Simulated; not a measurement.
# Zr3Sb: one candidate structure

Where does Zr3Sb go from the start given, TiAl3 (D0_22) type (I4/mmm, No. 139)?

Method: DFT PBE, scalar-relativistic, plane waves, PAW.

1 further run of the same task is left out (it didn't finish).

## 1. Starting point

It takes space group I4/mmm (No. 139, tetragonal). Conventional cell: a = 4.370 Å, b = 4.370 Å, c = 9.761 Å, α = 90.00°, β = 90.00°, γ = 90.00°. Around Zr (site symmetry 4/mmm) lie 4 Sb at 3.09 Å and 8 Zr at 3.28 Å. Zr (site symmetry -4m2) is surrounded by 8 Zr at 3.09 to 3.28 Å and 4 Sb at 3.28 Å. Sb (site symmetry 4/mmm) is surrounded by 12 Zr at 3.09 to 3.28 Å.

Structure file:

```cif
data_structure
_symmetry_space_group_name_H-M 'I4/mmm'
_symmetry_Int_Tables_number 139
_cell_length_a 4.3695
_cell_length_b 4.3695
_cell_length_c 9.7605
_cell_angle_alpha 90.000
_cell_angle_beta 90.000
_cell_angle_gamma 90.000
_cell_volume 186.36
loop_
_atom_site_label
_atom_site_type_symbol
_atom_site_symmetry_multiplicity
_atom_site_Wyckoff_symbol
_atom_site_fract_x
_atom_site_fract_y
_atom_site_fract_z
_atom_site_occupancy
Zr1 Zr 2 b 0.50000 0.50000 0.00000 1
Zr2 Zr 4 d 0.50000 0.00000 0.25000 1
Sb1 Sb 2 a 0.00000 0.00000 0.00000 1
```

## 2. Probe: one point at the start

input.yaml reads:

```yaml
crystal:
  lattice:
    - [-2.184767733, 2.184767733, 4.8802603906]
    - [2.184767733, -2.184767733, 4.8802603906]
    - [2.184767733, 2.184767733, -4.8802603906]
  atoms:
    - { symbol: Zr, position: [0.5, 0.5, 0.0] }
    - { symbol: Zr, position: [0.25, 0.75, 0.5] }
    - { symbol: Zr, position: [0.75, 0.25, 0.5] }
    - { symbol: Sb, position: [0.0, 0.0, 0.0] }
basis:
  ecutwfc: 420
kpoints:
  mp_grid: { grid: [6, 6, 6] }
hamiltonian:
  xc: pbe
scf:
  occupations: { method: gaussian, width: 0.1 }
  lower_state_search: "off"
output:
  forces: true
  stress: true
  eigenvalues: true
```

Started as:

```bash
$ dft run input.yaml --threads 1 --pin off --max-ram 2560MiB --backend cpu --events-out ev --progress --plain --runs-dir out
```

Output, shortened:

```text
Warning: RAYON_NUM_THREADS=1 ignored (pool sized by the plan → 1); use --threads N
[...]
Pseudopotentials: kind: paw
Pseudopotential: Zr, paw, valence charge 12, recommended cutoff 420 eV (normal), Zr.paw
Pseudopotential: Sb, paw, valence charge 15, recommended cutoff 420 eV (normal), Sb.paw
Functional definition: PBE
[...]
Crystal: 4 atoms, lattice volume = 93.178 Å³
Basis set: ecut = 420 eV, 1865 PW (Γ), exchange–correlation on 80×80×80 points (8 copies of the dense FFT grid, shifted against one another)
Bands: 31, of which v1, the nominal top of the filled ones, is band 26 counted from 1 (25 counted from 0)
Symmetry: 16 space group operations
Space group: I4/mmm (ITA 139), of the structure as read, at distance tolerance 4.5e-5 Å
k-points: 30 of 216
[...]
SCF iter   1: F=—  HF=-19037.404976 eV  |F-HF|=—  |Δ(HF+E_count)|=         —  Δρ=3.66e-3  dr2=1.06e-2  ethr=1.77e-3  ⟨swp⟩=5.7  Hψ=3774  notcnv=0
[...]
SCF iter   7: F=-19037.403653 eV  HF=-19037.403653 eV  |F-HF|=1.55e-8  |Δ(HF+E_count)|=   6.29e-8  Δρ=5.25e-6  dr2=3.42e-8  ethr=1.96e-10  ⟨swp⟩=5.2  Hψ=3204  notcnv=0
[...]
SCF converged after 7 iterations
Free energy (F): -19037.403653 eV
[...]
E sigma→0 (E₀):  -19037.388339 eV
Entropy (-TS):   -0.030629 eV (-7.657 meV/atom)
Fermi energy:    14.109583 eV
[...]
--- Forces (eV/Å), atoms counted from 1 ---
  atom   1  Zr     0.00000000     0.00000000    -0.00000000
  atom   2  Zr     0.00000000    -0.00000000     0.00000000
  atom   3  Zr    -0.00000000     0.00000000    -0.00000000
  atom   4  Sb     0.00000000     0.00000000    -0.00000000
[...]
--- Stress (GPa, compression-positive) ---
       -2.763029       0.000000      -0.000000
        0.000000      -2.763029       0.000000
       -0.000000       0.000000      -4.403263
  P = ⅓ Tr σ = -3.3098 GPa (-33.098 kbar)
--- Band table (eV; the first three rows and the last of 30) ---
[...]
```

It took 6.9 s on 1 thread of AMD EPYC 7R43 (Zen 3), shared host; peak memory 0.45 GiB.

The probe gives pressure -3.3 GPa, largest force 0.00 eV/Å, gap on this mesh none (metal). By this gap the next run takes a mesh of 16×16×16.

## 3. Relaxing cell and atoms

input.yaml, as its differences from that of step 2:

```diff
@@ -13,3 +13,3 @@
 kpoints:
-  mp_grid: { grid: [6, 6, 6] }
+  mp_grid: { grid: [16, 16, 16] }
 hamiltonian:
@@ -18,3 +18,2 @@
   occupations: { method: gaussian, width: 0.1 }
-  lower_state_search: "off"
 output:
@@ -23 +22,6 @@
   eigenvalues: true
+relax:
+  adjacent_minimum: "off"
+  f_tol: 0.01
+  max_steps: 80
+  cell: { stress_tol: 0.05 }
```

Started as:

```bash
$ dft run input.yaml --threads 1 --pin off --max-ram 2560MiB --backend cpu --events-out ev --progress --plain --runs-dir out
```

Output:

```text
Warning: RAYON_NUM_THREADS=1 ignored (pool sized by the plan → 1); use --threads N
Engine: dft, x86_64-unknown-linux-gnu
Pseudopotentials: kind: paw
Pseudopotential: Zr, paw, valence charge 12, recommended cutoff 420 eV (normal), Zr.paw
Pseudopotential: Sb, paw, valence charge 15, recommended cutoff 420 eV (normal), Sb.paw
Functional definition: PBE
  parameter kappa = 0.804
  parameter beta = 0.06672455060314922
  exchange = pbe_x(kappa = kappa, mu = beta*pi^2/3)
  correlation = pbe_c(beta = beta)
Crystal: 4 atoms, lattice volume = 93.178 Å³
Basis set: ecut = 420 eV, 1865 PW (Γ), exchange–correlation on 80×80×80 points (8 copies of the dense FFT grid, shifted against one another)
Bands: 31, of which v1, the nominal top of the filled ones, is band 26 counted from 1 (25 counted from 0)
Symmetry: 16 space group operations
Space group: I4/mmm (ITA 139), of the structure as read, at distance tolerance 4.5e-5 Å
k-points: 349 of 4096
Non-local potential: Zr, projectors of the file, l = 0: 3, l = 1: 2, l = 2: 2, l = 3: 2
Non-local potential: Sb, projectors of the file, l = 0: 2, l = 1: 2, l = 2: 2, l = 3: 2
PAW form: soft (Blöchl's): semilocal exchange-correlation on the pseudo side does not see the compensation charge
PAW one-centre angular grid: Zr, 590 points (default); XC on 64 Gauss nodes
PAW one-centre angular grid: Sb, 590 points (default); XC on 64 Gauss nodes
Initial density: superposition of atomic densities (neutral atoms: chi_scale 0, normalization atom), corrected by the library's trained network
Initial wavefunctions: pseudopotential atomic-orbital guess
Functional: x = pbe(κ = 0.804, μ = 0.2195149727645171), c = pbe(β = 0.06672455060314922)
SCF iter   1: F=—  HF=-19037.405599 eV  |F-HF|=—  |Δ(HF+E_count)|=         —  Δρ=4.01e-3  dr2=1.66e-2  ethr=1.77e-3  ⟨swp⟩=5.8  Hψ=44204  notcnv=0
preconditioner: auto → Kerker (q_TF=auto, 2.468 Å⁻¹)  [metal: Δε(μ)=0.001 eV  Ē_g=4.367 eV  σ=0.100 eV  W_gap=0.01  n_scr=30 (ndim 8)  ℏωp=15.9 eV  f_vac=0.000  D(μ)=6.03/eV (n_scr^D=68)]
SCF iter   2: F=—  HF=-19037.403645 eV  |F-HF|=—  |Δ(HF+E_count)|=   1.95e-3  Δρ=2.16e-3  dr2=3.08e-3  ethr=3.26e-5  ⟨swp⟩=1.2  Hψ=13686  notcnv=0
SCF iter   3: F=—  HF=-19037.403808 eV  |F-HF|=—  |Δ(HF+E_count)|=   1.63e-4  Δρ=9.88e-4  dr2=7.85e-4  ethr=6.04e-6  ⟨swp⟩=1.0  Hψ=10780  notcnv=0
SCF iter   4: F=—  HF=-19037.403816 eV  |F-HF|=—  |Δ(HF+E_count)|=   8.30e-6  Δρ=1.20e-4  dr2=1.25e-5  ethr=1.54e-6  ⟨swp⟩=2.1  Hψ=12413  notcnv=0
SCF iter   5: F=—  HF=-19037.403814 eV  |F-HF|=—  |Δ(HF+E_count)|=   1.89e-6  Δρ=3.47e-5  dr2=1.14e-6  ethr=2.46e-8  ⟨swp⟩=2.1  Hψ=19509  notcnv=0
SCF iter   6: F=-19037.403814 eV  HF=-19037.403814 eV  |F-HF|=3.90e-8  |Δ(HF+E_count)|=   5.61e-8  Δρ=8.77e-6  dr2=7.24e-8  ethr=1.96e-10  ⟨swp⟩=4.2  Hψ=50687  notcnv=0
SCF 1 converged in 6 iterations: F = -19037.403814 eV  dr2 = 7.24e-8
relax step   1: F+E_penalty+E_count = -19037.40381440 eV  Δ(F+E_penalty+E_count) = +0.000e0 eV  max|allowed force component| = 6.939e-18 eV/Å  Δτ_max = 0.0000 Å  P = -3.315 GPa  Ω = 93.178 Å³  (6 SCF iters, dr2 threshold 1.00e-7 eV, accepted)
Crystal: 4 atoms, lattice volume = 85.780 Å³
Basis set: ecut = 420 eV, 1687 PW (Γ), exchange–correlation on 80×80×80 points (8 copies of the dense FFT grid, shifted against one another)
Initial density: handed on by an earlier stage of this run
Initial wavefunctions: those handed on with the density
iter 1 solved again at ethr=1.44e-4 eV; its pass at ethr=3.10e-3 eV (dr2=7.33e-2 eV) is discarded
SCF iter   1: F=—  HF=-19037.401905 eV  |F-HF|=—  |Δ(HF+E_count)|=         —  Δρ=5.06e-3  dr2=7.53e-2  ethr=1.44e-4  ⟨swp⟩=1.0  Hψ=57237  notcnv=0
preconditioner: auto → Kerker (q_TF=auto, 2.502 Å⁻¹)  [metal: Δε(μ)=0.002 eV  Ē_g=4.567 eV  σ=0.100 eV  W_gap=0.01  n_scr=30 (ndim 8)  ℏωp=16.5 eV  f_vac=0.000  D(μ)=5.72/eV (n_scr^D=68)]
SCF iter   2: F=—  HF=-19037.387701 eV  |F-HF|=—  |Δ(HF+E_count)|=   1.42e-2  Δρ=3.09e-3  dr2=2.67e-2  ethr=1.44e-4  ⟨swp⟩=2.0  Hψ=11378  notcnv=0
SCF iter   3: F=—  HF=-19037.379879 eV  |F-HF|=—  |Δ(HF+E_count)|=   7.82e-3  Δρ=6.34e-4  dr2=9.73e-4  ethr=5.23e-5  ⟨swp⟩=2.0  Hψ=13838  notcnv=0
SCF iter   4: F=—  HF=-19037.379713 eV  |F-HF|=—  |Δ(HF+E_count)|=   1.66e-4  Δρ=2.44e-4  dr2=5.59e-5  ethr=1.91e-6  ⟨swp⟩=2.0  Hψ=13551  notcnv=0
SCF iter   5: F=—  HF=-19037.379702 eV  |F-HF|=—  |Δ(HF+E_count)|=   1.04e-5  Δρ=6.93e-5  dr2=7.56e-6  ethr=1.10e-7  ⟨swp⟩=2.2  Hψ=14999  notcnv=0
SCF iter   6: F=-19037.379701 eV  HF=-19037.379701 eV  |F-HF|=1.59e-7  |Δ(HF+E_count)|=   9.33e-7  Δρ=1.76e-5  dr2=3.71e-7  ethr=7.84e-10  ⟨swp⟩=4.4  Hψ=50849  notcnv=0
SCF 2 converged in 6 iterations: F = -19037.379701 eV  dr2 = 3.71e-7
relax step   2: F+E_penalty+E_count = -19037.37970132 eV  Δ(F+E_penalty+E_count) = +2.411e-2 eV  max|allowed force component| = 9.861e-31 eV/Å  Δτ_max = 0.0000 Å  P = +5.325 GPa  Ω = 85.780 Å³  energy of the carried Pulay correction = +1.203e-3 eV  (6 SCF iters, dr2 threshold 4.00e-7 eV, rejected (line search))
Crystal: 4 atoms, lattice volume = 90.235 Å³
Basis set: ecut = 420 eV, 1751 PW (Γ), exchange–correlation on 80×80×80 points (8 copies of the dense FFT grid, shifted against one another)
iter 1 solved again at ethr=6.25e-5 eV; its pass at ethr=3.10e-3 eV (dr2=3.19e-2 eV) is discarded
SCF iter   1: F=—  HF=-19037.453811 eV  |F-HF|=—  |Δ(HF+E_count)|=         —  Δρ=3.14e-3  dr2=3.20e-2  ethr=6.25e-5  ⟨swp⟩=1.0  Hψ=65063  notcnv=0
preconditioner: auto → Kerker (q_TF=auto, 2.481 Å⁻¹)  [metal: Δε(μ)=0.003 eV  Ē_g=4.497 eV  σ=0.100 eV  W_gap=0.02  n_scr=30 (ndim 8)  ℏωp=16.1 eV  f_vac=0.000  D(μ)=5.89/eV (n_scr^D=68)]
SCF iter   2: F=—  HF=-19037.447913 eV  |F-HF|=—  |Δ(HF+E_count)|=   5.90e-3  Δρ=1.88e-3  dr2=1.10e-2  ethr=6.25e-5  ⟨swp⟩=2.0  Hψ=11444  notcnv=0
SCF iter   3: F=—  HF=-19037.444754 eV  |F-HF|=—  |Δ(HF+E_count)|=   3.16e-3  Δρ=4.34e-4  dr2=5.66e-4  ethr=2.15e-5  ⟨swp⟩=2.0  Hψ=13805  notcnv=0
SCF iter   4: F=—  HF=-19037.444664 eV  |F-HF|=—  |Δ(HF+E_count)|=   9.01e-5  Δρ=1.58e-4  dr2=2.84e-5  ethr=1.11e-6  ⟨swp⟩=2.0  Hψ=13472  notcnv=0
SCF iter   5: F=—  HF=-19037.444657 eV  |F-HF|=—  |Δ(HF+E_count)|=   6.83e-6  Δρ=4.69e-5  dr2=3.25e-6  ethr=5.57e-8  ⟨swp⟩=2.0  Hψ=13674  notcnv=0
SCF iter   6: F=—  HF=-19037.444657 eV  |F-HF|=—  |Δ(HF+E_count)|=   3.27e-8  Δρ=1.05e-5  dr2=1.48e-7  ethr=6.38e-9  ⟨swp⟩=2.0  Hψ=13415  notcnv=0
SCF iter   7: F=—  HF=-19037.444657 eV  |F-HF|=—  |Δ(HF+E_count)|=   3.37e-8  Δρ=2.19e-6  dr2=5.42e-9  ethr=2.90e-10  ⟨swp⟩=2.0  Hψ=14009  notcnv=0
SCF iter   8: F=—  HF=-19037.444657 eV  |F-HF|=—  |Δ(HF+E_count)|=  6.08e-10  Δρ=4.17e-7  dr2=1.44e-10  ethr=1.06e-11  ⟨swp⟩=2.2  Hψ=19538  notcnv=0
SCF iter   9: F=-19037.444657 eV  HF=-19037.444657 eV  |F-HF|=7.28e-12  |Δ(HF+E_count)|=  7.28e-12  Δρ=8.33e-8  dr2=8.61e-12  ethr=1.00e-12  ⟨swp⟩=4.6  Hψ=37312  notcnv=0
the search or the solves at the SCF's close seem to have found levels that the self-consistency loop had missed (the run counts 6). By its estimate they hold under 1e-12 electrons; where the run keeps them, the occupations were computed again with them
SCF 3 converged in 9 iterations: F = -19037.444657 eV  dr2 = 8.61e-12
relax step   3: F+E_penalty+E_count = -19037.44465713 eV  Δ(F+E_penalty+E_count) = -4.084e-2 eV  max|allowed force component| = 2.168e-18 eV/Å  Δτ_max = 0.0000 Å  P = -0.310 GPa  Ω = 90.235 Å³  energy of the carried Pulay correction = +4.683e-4 eV  (9 SCF iters, accepted)
Crystal: 4 atoms, lattice volume = 89.892 Å³
Basis set: ecut = 420 eV, 1743 PW (Γ), exchange–correlation on 80×80×80 points (8 copies of the dense FFT grid, shifted against one another)
iter 1 solved again at ethr=3.53e-7 eV; its pass at ethr=3.10e-3 eV (dr2=1.80e-4 eV) is discarded
SCF iter   1: F=—  HF=-19037.445609 eV  |F-HF|=—  |Δ(HF+E_count)|=         —  Δρ=3.39e-4  dr2=2.35e-4  ethr=3.53e-7  ⟨swp⟩=3.0  Hψ=60197  notcnv=0
preconditioner: auto → Kerker (q_TF=auto, 2.482 Å⁻¹)  [metal: Δε(μ)=0.001 eV  Ē_g=4.469 eV  σ=0.100 eV  W_gap=0.01  n_scr=30 (ndim 8)  ℏωp=16.1 eV  f_vac=0.000  D(μ)=5.95/eV (n_scr^D=68)]
SCF iter   2: F=—  HF=-19037.445568 eV  |F-HF|=—  |Δ(HF+E_count)|=   4.05e-5  Δρ=2.03e-4  dr2=8.03e-5  ethr=3.53e-7  ⟨swp⟩=2.0  Hψ=12389  notcnv=0
SCF iter   3: F=—  HF=-19037.445549 eV  |F-HF|=—  |Δ(HF+E_count)|=   1.98e-5  Δρ=3.75e-5  dr2=3.34e-6  ethr=1.57e-7  ⟨swp⟩=2.0  Hψ=13771  notcnv=0
SCF iter   4: F=-19037.445548 eV  HF=-19037.445548 eV  |F-HF|=1.15e-7  |Δ(HF+E_count)|=   4.76e-7  Δρ=1.38e-5  dr2=2.12e-7  ethr=7.84e-10  ⟨swp⟩=6.6  Hψ=47304  notcnv=0
SCF 4 converged in 4 iterations: F = -19037.445548 eV  dr2 = 2.12e-7
relax step   4: F+E_penalty+E_count = -19037.44554799 eV  Δ(F+E_penalty+E_count) = -8.909e-4 eV  max|allowed force component| = 1.084e-18 eV/Å  Δτ_max = 0.0000 Å  P = +0.062 GPa  Ω = 89.892 Å³  energy of the carried Pulay correction = +5.244e-4 eV  (4 SCF iters, dr2 threshold 4.00e-7 eV, accepted)
Crystal: 4 atoms, lattice volume = 89.941 Å³
iter 1 solved again at ethr=5.76e-9 eV; its pass at ethr=3.10e-3 eV (dr2=2.94e-6 eV) is discarded
SCF iter   1: F=—  HF=-19037.445571 eV  |F-HF|=—  |Δ(HF+E_count)|=         —  Δρ=5.60e-5  dr2=3.45e-6  ethr=5.76e-9  ⟨swp⟩=3.0  Hψ=59120  notcnv=0
preconditioner: auto → Kerker (q_TF=auto, 2.482 Å⁻¹)  [metal: Δε(μ)=0.001 eV  Ē_g=4.471 eV  σ=0.100 eV  W_gap=0.01  n_scr=30 (ndim 8)  ℏωp=16.1 eV  f_vac=0.000  D(μ)=5.96/eV (n_scr^D=68)]
SCF iter   2: F=—  HF=-19037.445569 eV  |F-HF|=—  |Δ(HF+E_count)|=   1.13e-6  Δρ=3.26e-5  dr2=1.01e-6  ethr=5.76e-9  ⟨swp⟩=1.8  Hψ=11572  notcnv=0
SCF iter   3: F=—  HF=-19037.445569 eV  |F-HF|=—  |Δ(HF+E_count)|=   2.94e-8  Δρ=9.82e-6  dr2=1.73e-7  ethr=1.98e-9  ⟨swp⟩=2.0  Hψ=13663  notcnv=0
SCF iter   4: F=-19037.445569 eV  HF=-19037.445569 eV  |F-HF|=9.60e-10  |Δ(HF+E_count)|=   1.41e-8  Δρ=2.30e-6  dr2=4.41e-9  ethr=4.27e-11  ⟨swp⟩=3.4  Hψ=43333  notcnv=0
SCF 5 converged in 4 iterations: F = -19037.445569 eV  dr2 = 4.41e-9
relax step   5: F+E_penalty+E_count = -19037.44556940 eV  Δ(F+E_penalty+E_count) = -2.141e-5 eV  max|allowed force component| = 1.735e-18 eV/Å  Δτ_max = 0.0000 Å  P = +0.003 GPa  Ω = 89.941 Å³  energy of the carried Pulay correction = +5.167e-4 eV  (4 SCF iters, dr2 threshold 2.18e-8 eV, accepted)
Initial wavefunctions: pseudopotential atomic-orbital guess (no wavefunctions were taken with the density)
iter 1 solved again at ethr=5.82e-8 eV; its pass at ethr=3.10e-3 eV (dr2=2.97e-5 eV) is discarded
SCF iter   1: F=—  HF=-19037.445066 eV  |F-HF|=—  |Δ(HF+E_count)|=         —  Δρ=3.87e-5  dr2=1.61e-7  ethr=5.82e-8  ⟨swp⟩=3.1  Hψ=77189  notcnv=0
SCF iter   2: F=—  HF=-19037.445066 eV  |F-HF|=—  |Δ(HF+E_count)|=   6.18e-7  Δρ=2.04e-5  dr2=4.34e-8  ethr=3.15e-10  ⟨swp⟩=2.5  Hψ=19744  notcnv=0
SCF iter   3: F=—  HF=-19037.445066 eV  |F-HF|=—  |Δ(HF+E_count)|=   1.13e-7  Δρ=9.48e-7  dr2=8.11e-10  ethr=8.51e-11  ⟨swp⟩=2.0  Hψ=19595  notcnv=0
SCF iter   4: F=—  HF=-19037.445066 eV  |F-HF|=—  |Δ(HF+E_count)|=  5.82e-11  Δρ=3.43e-7  dr2=2.60e-10  ethr=1.59e-12  ⟨swp⟩=2.0  Hψ=13747  notcnv=0
SCF iter   5: F=-19037.445066 eV  HF=-19037.445066 eV  |F-HF|=3.64e-12  |Δ(HF+E_count)|=  3.64e-11  Δρ=9.02e-8  dr2=1.18e-11  ethr=1.00e-12  ⟨swp⟩=3.0  Hψ=35912  notcnv=0
SCF 6 converged in 5 iterations: F = -19037.445066 eV  dr2 = 1.18e-11
relax step   6: F+E_penalty+E_count = -19037.44506588 eV  Δ(F+E_penalty+E_count) = +5.035e-4 eV  max|allowed force component| = 1.301e-18 eV/Å  Δτ_max = 0.0000 Å  P = +0.003 GPa  Ω = 89.941 Å³  stress off target by 6.00e-3 GPa  SCF on the basis re-selected at this cell (its energy is not comparable with the rows above)  (5 SCF iters)
basis re-selected at this cell: Δ(F+E_penalty+E_count) = +5.035e-4 eV, ΔP = -0.000 GPa vs the last step (what re-selecting the basis moved, of the pressure what is left beyond the Pulay correction that the steps carried, after the strain that the cell walked since its last selection, with what the two solves' SCF thresholds leave and, on support functions, any second-order correction that the steps lacked; it is no measure of the basis error at this ecutwfc). This SCF's stress stands 6.00e-3 GPa from its target on what of the cell is left free (relax.cell.stress_tol is 5.00e-2 GPa) and its largest allowed force component is 1.30e-18 eV/Å (relax.f_tol is 1.00e-2 eV/Å): within both
SCF converged after 5 iterations
Free energy (F): -19037.445066 eV
Harris-Foulkes:  -19037.445066 eV  (|F-HF|=3.64e-12)
Internal energy: -19037.415250 eV  (E = F + TS)
E sigma→0 (E₀):  -19037.430158 eV
Entropy (-TS):   -0.029816 eV (-7.454 meV/atom)
Fermi energy:    14.697662 eV
--- Per-component energies (eV) ---
  E_band       = -371.177640
  E_kinetic    = 1209.333427
  E_local      = -3171.457015  (includes V_loc(G=0)·N_el)
  E_nonlocal   = 606.179902
  E_hartree    = 1198.688584
  E_xc         = -624.669410
  E_vxc        = -670.999554  (∫ρ·V_xc dr)
  E_paw        = -13441.017904  (= ΣΔE_a)
  E_vpaw       = -741.611542  (= ΣTr[D̂ρ^β])
  E_aug_tail   = 0.000073  (compensation charges beyond the density's cutoff)
  E_ewald      = -4814.472906
  E_smearing   = -0.029816  (= −TS)
  E_closure    = -0.000000  (closes the sum)
  Σ components = -19037.445066   (vs F -19037.445066, Δ=0.00e0)
--- Forces (eV/Å), atoms counted from 1 ---
  atom   1  Zr    -0.00000000     0.00000000     0.00000000
  atom   2  Zr    -0.00000000    -0.00000000     0.00000000
  atom   3  Zr    -0.00000000    -0.00000000     0.00000000
  atom   4  Sb     0.00000000     0.00000000     0.00000000
  max |Σ_I F_I| component: 5.20e-18 eV/Å
--- Stress (GPa, compression-positive) ---
        0.006005       0.000000       0.000000
        0.000000       0.006005       0.000000
        0.000000       0.000000      -0.003875
  P = ⅓ Tr σ = 0.0027 GPa (0.027 kbar)
--- Band table (eV; the first three rows and the last of 349) ---
  k-point 0: bands = ["-34.1713", "-34.0448", "-33.9673", "-14.4750", "-14.4612", "-14.4612", "-14.4606", "-14.4606", "-12.5085", "-12.3756", "-12.3756", "-12.3027", "-12.3027", "-12.1255", "-11.7461", "-11.7261", "-11.7261", "3.9265", "11.0161", "11.3958", "11.8619", "11.8619", "13.0475", "13.5901", "14.1145", "14.9173", "14.9173", "15.0134", "16.1816", "16.5727", "17.6374"]
  k-point 1: bands = ["-34.1684", "-34.0447", "-33.9701", "-14.4764", "-14.4615", "-14.4611", "-14.4609", "-14.4603", "-12.5043", "-12.3785", "-12.3503", "-12.3172", "-12.3014", "-12.1146", "-11.7561", "-11.7477", "-11.7240", "3.9785", "11.0443", "11.3881", "11.6506", "11.8227", "13.1496", "13.6826", "14.0625", "14.7822", "14.9459", "15.2323", "16.1540", "16.6339", "17.4215"]
  k-point 2: bands = ["-34.1604", "-34.0444", "-33.9782", "-14.4801", "-14.4623", "-14.4618", "-14.4603", "-14.4593", "-12.4966", "-12.3818", "-12.3522", "-12.2989", "-12.2777", "-12.0898", "-11.8406", "-11.7530", "-11.7181", "4.1243", "10.8850", "11.1180", "11.7291", "11.7838", "13.3530", "13.9379", "13.9821", "14.4438", "14.9501", "15.6797", "16.0639", "16.7521", "17.2309"]
  k-point 348: bands = ["-34.1174", "-34.0992", "-33.9675", "-14.4749", "-14.4614", "-14.4574", "-14.4574", "-14.4556", "-12.5142", "-12.5142", "-12.3194", "-12.1508", "-12.1508", "-12.1238", "-11.9633", "-11.7408", "-11.7408", "4.4143", "9.4618", "11.8194", "12.3245", "12.9458", "12.9458", "13.0436", "13.0436", "13.4473", "14.2281", "15.3437", "16.4928", "17.4644", "17.4644"]
--- Relaxed structure (5 steps of the walk, 4 accepted, 1 SCFs on fresh bases) ---
  F+E_penalty+E_count = -19037.44506588 eV   max|allowed force component| = 1.301e-18 eV/Å   (the final SCF, on the basis selected at the relaxed cell)
  cell:  # Å, volume = 89.9413 Å³
    - [-2.1748141613758043, 2.1748141613758043, 4.753951950562563]
    - [2.1748141613758043, -2.1748141613758043, 4.753951950562563]
    - [2.1748141613758043, 2.1748141613758043, -4.753951950562563]
  atoms:
    - { symbol: Zr, position: [0.5, 0.5, -7.173828262199414e-35] }
    - { symbol: Zr, position: [0.25, 0.75, 0.5] }
    - { symbol: Zr, position: [0.75, 0.25, 0.5] }
    - { symbol: Sb, position: [1.452898061173003e-35, -9.450750597288382e-37, 1.306363253487557e-35] }
```

It took 8.1 min on 1 thread of AMD EPYC 7R43 (Zen 3), shared host; peak memory 1 GiB.

The steps of the relaxation:

```
step  E - E(step 1) (eV/cell)  largest force component (eV/Å)  pressure (GPa)  volume (Å³)
   1                   0.0000                          0.0000           -3.31        93.18
   2                   0.0241                          0.0000            5.33        85.78
   3                  -0.0408                          0.0000           -0.31        90.23
   4                  -0.0417                          0.0000            0.06        89.89
   5                  -0.0418                          0.0000            0.00        89.94
   6                  -0.0413                          0.0000            0.00        89.94
```

Step 1 is the start. Step 6 repeats the geometry before it on a plane-wave basis chosen anew for that cell, so its energy need not be comparable with the rows above. Step 2 was tried and not accepted.

Lengths and angles in the start's conventional setting:

|  | before | after | change |
| --- | --- | --- | --- |
| a (Å) | 4.370 | 4.350 | -0.5 % |
| b (Å) | 4.370 | 4.350 | -0.5 % |
| c (Å) | 9.761 | 9.508 | -2.6 % |
| volume (Å³/atom) | 23.29 | 22.49 | -3.5 % |
| shortest distance (Å) | 3.090 | 3.076 | -0.5 % |
| space group (0.01 Å) | I4/mmm | I4/mmm | same |

Forces and stress were held to the start's 16 operations: a distortion of lower symmetry was not tested.

## 4. Results

Formation energies count from the elements, computed with the same settings in runs not shown here.

| quantity | value |
| --- | --- |
| cell (conventional) | a = 4.350 Å, b = 4.350 Å, c = 9.508 Å, α = 90.00°, β = 90.00°, γ = 90.00° |
| space group | I4/mmm (No. 139) |
| volume | 22.49 Å³/atom |
| gap on the mesh | none (metal) |
| formation energy from the elements | -0.359 eV/atom |

**Reading.** The space group stayed I4/mmm, and from the first guess the volume went from 23.29 to 22.49 Å³/atom. With -0.36 eV/atom it lies under the elements, which doesn't yet make it stable against other compounds of them. The runs treat Sb without spin-orbit coupling.
